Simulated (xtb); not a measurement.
**C2H7NSSi (SMILES CS/C=N/[SiH3]): GFN2-xTB**

Aim: the energy change on altering one bond length of C2H7NSSi at GFN2-xTB, from 2 runs. 

The calculation is run with xtb 6.7.1.

18 further runs of the same task are left out: 18 set aside as unsound or not needed.

## Step 1: Starting point

C2H7NSSi has 12 atoms, charge 0, and is taken as a singlet. SMILES: `CS/C=N/[SiH3]`. Geometry: relaxed at GFN2-xTB. This is one conformer, not always the lowest.

Bond lengths: C1–S2 1.823 Å, S2–C3 1.749 Å, C3–N4 1.245 Å, N4–Si5 1.713 Å, C1–H6 1.086 Å, C1–H7 1.085 Å, C1–H8 1.086 Å, C3–H9 1.096 Å, Si5–H10 1.471 Å, Si5–H11 1.459 Å, Si5–H12 1.460 Å. Some angles: C1–S2–C3 99.5°, S2–C3–N4 122.2°, C3–N4–Si5 136.2°, S2–C1–H6 109.7°, S2–C1–H7 106.7°, S2–C1–H8 109.7°, S2–C3–H9 111.8°, N4–C3–H9 126.1°, N4–Si5–H10 115.7°, N4–Si5–H11 103.7°.

## Step 2: Energy and gradient at GFN2-xTB

xcontrol

```
$chrg 0
$spin 0
$end
```

coord

```
$coord
     -4.274314829507     -0.697403426293      2.779239108748  c
     -3.282284203124     -1.263451989664     -0.470088270762  s
     -0.173571344547     -0.152085158510     -0.294305946649  c
      1.268951092686     -0.166012440048     -2.152908282002  n
      4.322654023775      0.730775989654     -2.745375216595  si
     -3.050660472028     -1.727757698484      4.065084352989  h
     -6.196071811945     -1.392463592192      2.938316253919  h
     -4.225257539312      1.315835197838      3.176119389442  h
      0.294060282253      0.522849424161      1.606588459373  h
      5.724679630158      1.739247233322     -0.568146159369  h
      5.518756174357     -1.584214102058     -3.647870619194  h
      4.073077894496      2.674680562273     -4.686653069901  h
$end
```

On the command line:

```sh
$ xtb --gfn 2 -I xcontrol --grad -- coord > xtb.out
```

The program printed:

```text
* xtb version 6.7.1
[...]
          :  # basis functions                  39          :
[...]
          :  # electrons                        30          :
[...]
          :  Hamiltonian                  GFN2-xTB          :
[...]
          :  net charge                          0          :
          :  unpaired electrons                  0          :
[...]
   *** convergence criteria satisfied after 12 iterations ***
[...]
         ::                     SUMMARY                     ::
         :::::::::::::::::::::::::::::::::::::::::::::::::::::
         :: total energy             -15.741658411548 Eh    ::
         :: gradient norm              0.000326219208 Eh/a0 ::
         :: HOMO-LUMO gap              3.059005944100 eV    ::
         ::.................................................::
         :: SCC energy               -15.924418749948 Eh    ::
         :: -> isotropic ES            0.023050334174 Eh    ::
         :: -> anisotropic ES          0.005430544734 Eh    ::
         :: -> anisotropic XC          0.012960292911 Eh    ::
         :: -> dispersion             -0.007748645209 Eh    ::
         :: repulsion energy           0.182760338399 Eh    ::
         :: add. restraining           0.000000000000 Eh    ::
         :: total charge              -0.000000000000 e     ::
         :::::::::::::::::::::::::::::::::::::::::::::::::::::
[...]
        15        2.0000           -0.3704706             -10.0810 (HOMO)
        16                         -0.2580542              -7.0220 (LUMO)
[...]
     #   Z          covCN         q      C6AA      α(0)
     1   6 c        3.744    -0.065    21.823     6.664
     2  16 s        2.004    -0.100   145.224    20.283
     3   6 c        2.855     0.120    25.348     8.252
     4   7 n        1.792    -0.317    29.043     7.983
     5  14 si       3.623     0.462    98.737    19.067
     6   1 h        0.925     0.062     2.180     2.309
     7   1 h        0.925     0.072     2.059     2.244
     8   1 h        0.925     0.062     2.178     2.308
     9   1 h        0.924     0.011     2.867     2.648
    10   1 h        0.916    -0.113     6.041     3.844
    11   1 h        0.919    -0.097     5.473     3.659
    12   1 h        0.919    -0.098     5.481     3.661
[...]
     #   Z sym  total        # sym  WBO       # sym  WBO       # sym  WBO
 ---------------------------------------------------------------------------
     1   6 c    3.973 --     2 s    1.011     8 h    0.983     6 h    0.983
                             7 h    0.981
     2  16 s    2.390 --     3 c    1.110     1 c    1.011     4 n    0.160
     3   6 c    3.967 --     4 n    1.878     2 s    1.110     9 h    0.937
     4   7 n    3.242 --     3 c    1.878     5 si   1.084     2 s    0.160
     5  14 si   3.824 --     4 n    1.084    11 h    0.889    10 h    0.889
                            12 h    0.889
     6   1 h    0.996 --     1 c    0.983
     7   1 h    0.994 --     1 c    0.981
     8   1 h    0.996 --     1 c    0.983
     9   1 h    1.000 --     3 c    0.937
    10   1 h    0.987 --     5 si   0.889
    11   1 h    0.990 --     5 si   0.889
[...]
molecular dipole:
                 x           y           z       tot (Debye)
 q only:       -0.296       0.120       0.799
   full:       -0.138       0.307       1.277       3.357
molecular quadrupole (traceless):
[...]
          | TOTAL ENERGY              -15.741658411548 Eh   |
          | GRADIENT NORM               0.000326219208 Eh/α |
          | HOMO-LUMO GAP               3.059005944100 eV   |
           -------------------------------------------------
[...]
```

Standard error:

```text
normal termination of xtb
```

Run time: 0.043 s. Hardware: 1 thread of Intel Xeon Platinum 8488C (Sapphire Rapids), shared host.

## Step 3: The distorted shape at the same level

mol.coord

```
$coord
     -4.508123084003     -1.034861268998      1.828820251629  c
     -3.516092457619     -1.600909832369     -1.420507127881  s
     -0.407379599042     -0.489543001215     -1.244724803769  c
      1.035142838191     -0.503470282753     -3.103327139122  n
      4.088845769280      0.393318146949     -3.695794073714  si
     -3.284468726524     -2.065215541189      3.114665495869  h
     -6.429880066441     -1.729921434897      1.987897396800  h
     -4.459065793807      0.978377355133      2.225700532323  h
      0.294060282253      0.522849424161      1.606588459373  h
      5.490871375662      1.401789390617     -1.518565016488  h
      5.284947919862     -1.921671944763     -4.598289476313  h
      3.839269640000      2.337222719568     -5.637071927020  h
$end
```

On the command line:

```sh
$ xtb mol.coord --grad --json > mol.out 2> xtb.err
```

The program printed:

```text
* xtb version 6.7.1
[...]
          :  # basis functions                  39          :
[...]
          :  # electrons                        30          :
[...]
          :  Hamiltonian                  GFN2-xTB          :
[...]
          :  net charge                          0          :
          :  unpaired electrons                  0          :
[...]
   *** convergence criteria satisfied after 13 iterations ***
[...]
         ::                     SUMMARY                     ::
         :::::::::::::::::::::::::::::::::::::::::::::::::::::
         :: total energy             -15.688767734888 Eh    ::
         :: gradient norm              0.079734006254 Eh/a0 ::
         :: HOMO-LUMO gap              3.227297585686 eV    ::
         ::.................................................::
         :: SCC energy               -15.855727947529 Eh    ::
         :: -> isotropic ES            0.022214081224 Eh    ::
         :: -> anisotropic ES          0.004008778878 Eh    ::
         :: -> anisotropic XC          0.012851163593 Eh    ::
         :: -> dispersion             -0.008883800353 Eh    ::
         :: repulsion energy           0.166960212641 Eh    ::
         :: add. restraining           0.000000000000 Eh    ::
         :: total charge              -0.000000000000 e     ::
         :::::::::::::::::::::::::::::::::::::::::::::::::::::
[...]
        15        2.0000           -0.3814044             -10.3785 (HOMO)
        16                         -0.2628034              -7.1512 (LUMO)
[...]
     #   Z          covCN         q      C6AA      α(0)
     1   6 c        3.744    -0.062    21.771     6.656
     2  16 s        2.004    -0.059   143.507    20.162
     3   6 c        1.981     0.127    27.945     8.537
     4   7 n        1.792    -0.275    27.967     7.833
     5  14 si       3.623     0.474    98.434    19.038
     6   1 h        0.925     0.071     2.078     2.254
     7   1 h        0.925     0.071     2.075     2.253
     8   1 h        0.925     0.070     2.088     2.260
     9   1 h        0.050    -0.139    17.843     7.722
    10   1 h        0.916    -0.099     5.518     3.674
    11   1 h        0.919    -0.089     5.190     3.563
    12   1 h        0.919    -0.089     5.193     3.564
[...]
     #   Z sym  total        # sym  WBO       # sym  WBO       # sym  WBO
 ---------------------------------------------------------------------------
     1   6 c    3.968 --     2 s    1.005     8 h    0.980     7 h    0.979
                             6 h    0.979
     2  16 s    2.439 --     3 c    1.156     1 c    1.005     4 n    0.130
     3   6 c    3.899 --     4 n    1.973     2 s    1.156     9 h    0.717
     4   7 n    3.353 --     3 c    1.973     5 si   1.014     9 h    0.145
                             2 s    0.130
     5  14 si   3.777 --     4 n    1.014    10 h    0.891    11 h    0.891
                            12 h    0.891
     6   1 h    0.995 --     1 c    0.979
     7   1 h    0.995 --     1 c    0.979
     8   1 h    0.995 --     1 c    0.980
     9   1 h    0.981 --     3 c    0.717     4 n    0.145
    10   1 h    0.990 --     5 si   0.891
[...]
molecular dipole:
                 x           y           z       tot (Debye)
 q only:       -0.302      -0.027       0.265
   full:       -0.210       0.145       0.771       2.065
molecular quadrupole (traceless):
[...]
          | TOTAL ENERGY              -15.688767734888 Eh   |
          | GRADIENT NORM               0.079734006254 Eh/α |
          | HOMO-LUMO GAP               3.227297585686 eV   |
           -------------------------------------------------
[...]
```

Standard error:

```text
normal termination of xtb
```

Wall time 0.043 s (1 thread of Intel Xeon Platinum 8488C (Sapphire Rapids), shared host).

## Step 4: Summary of results

At GFN2-xTB:

| quantity | value |
| --- | --- |
| first shape: total energy | -15.74166 Eh |
| first shape: dipole moment | 3.36 D |
| first shape: HOMO energy | -10.08 eV |
| first shape: LUMO energy | -7.02 eV |
| first shape: HOMO–LUMO gap | 3.06 eV |
| first shape: dispersion energy | -20.34 kJ/mol |
| first shape: largest force on an atom | 0.010 eV/Å |
| first shape: mean polarisability (D4 model) | 82.9 bohr³ |
| distorted shape: total energy | -15.68877 Eh |
| distorted shape: dipole moment | 2.06 D |
| distorted shape: HOMO energy | -10.38 eV |
| distorted shape: LUMO energy | -7.15 eV |
| distorted shape: HOMO–LUMO gap | 3.23 eV |
| distorted shape: dispersion energy | -23.32 kJ/mol |
| distorted shape: largest force on an atom | 3.136 eV/Å |
| distorted shape: mean polarisability (D4 model) | 87.5 bohr³ |
| energy change with the C3–H9 bond stretched from 1.096 to 1.644 Å | 1.439 eV |

In words: With the C3–H9 bond stretched from 1.096 to 1.644 Å the energy rises by 1.44 eV (139 kJ/mol). Mulliken charges (first shape) run from -0.32 on N4 to +0.46 on Si5.
